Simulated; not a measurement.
# Al2Os: a single-point run

Aim: a sound single-point run of Al2Os. The structure is shown as the input types it.

Program: an electronic-structure code. Level of theory: DFT, LDA, PAW with the program's default frozen-core files, scalar-relativistic. These are calculated values, not measurements.

### Step 1. The structure to begin with

It takes space group Cm (No. 8, monoclinic). The conventional cell has a = 4.462 Å, b = 4.462 Å, c = 4.713 Å, α = 90.00°, β = 118.26°, γ = 90.00°. Around Al (site symmetry m) lie 5 Os at 2.49 to 2.86 Å and 5 Al at 2.54 to 2.75 Å. Al (site symmetry m) is surrounded by 4 Os at 2.47 to 2.67 Å and 5 Al at 2.54 to 2.75 Å. Os (site symmetry m) has 8 Al at 2.47 to 2.69 Å as nearest neighbours.

Coordinates:

```
CELL_PARAMETERS angstrom
-1.57766 1.57766 4.15127
1.57766 -1.57766 4.15127
1.57766 1.57766 -4.15127
ATOMIC_POSITIONS crystal
Al 0.35560 0.35560 0.05000
Al 0.66133 0.66133 0.00000
Os 0.98307 0.98307 0.95000
```

### Step 2. The calculation

input.yaml

```yaml
crystal:
  lattice:
    - [-1.5776634096, 1.5776634096, 4.1512701384]
    - [1.5776634096, -1.5776634096, 4.1512701384]
    - [1.5776634096, 1.5776634096, -4.1512701384]
  atoms:
    - { symbol: Al, position: [0.355601547, 0.355601547, 0.05] }
    - { symbol: Al, position: [0.66133186, 0.66133186, 0.0] }
    - { symbol: Os, position: [-0.016933407, -0.016933407, -0.05] }
kpoints:
  mp_grid: { grid: [10, 9, 11] }
scf:
  occupations: { method: fermi_dirac, width: 0.03 }
  max_iter: 80
hamiltonian:
  xc: lda
  pseudopotentials: { kind: paw }
output:
  forces: true
  stress: true
  eigenvalues: true
  efg: { contact_densities: true }
  populations: true
```

On the command line:

```
> dft run input.yaml --threads 1 --pin off --max-ram 3072MiB --backend cpu --events-out ev --progress --plain --runs-dir out
```

What happens when this is run?

The run converged and reported no error, with warnings (gradients without spin orbit, symmetry narrowed by mesh). Its log warns: «crystal.symmetry: narrowed to the stabiliser of the k-point mesh — unitary ops 2 → 1; excluded 1 operation that carries a point of the 10×9×11 mesh (shift [0, 0 ...»

Look at the input: kpoints.mp_grid.grid is [10, 9, 11]. The risk: mesh breaks the symmetry. The run converged, but that does not make its result sound.

The test: set kpoints.mp_grid.grid to [10, 10, 10].

The run behind this (3 atoms in its input) took 25 s of wall time on one thread of Intel Xeon Platinum 8375C (Ice Lake), with a peak memory of 0.66 GiB. The host was shared, so the time is rough. The program was a development build.
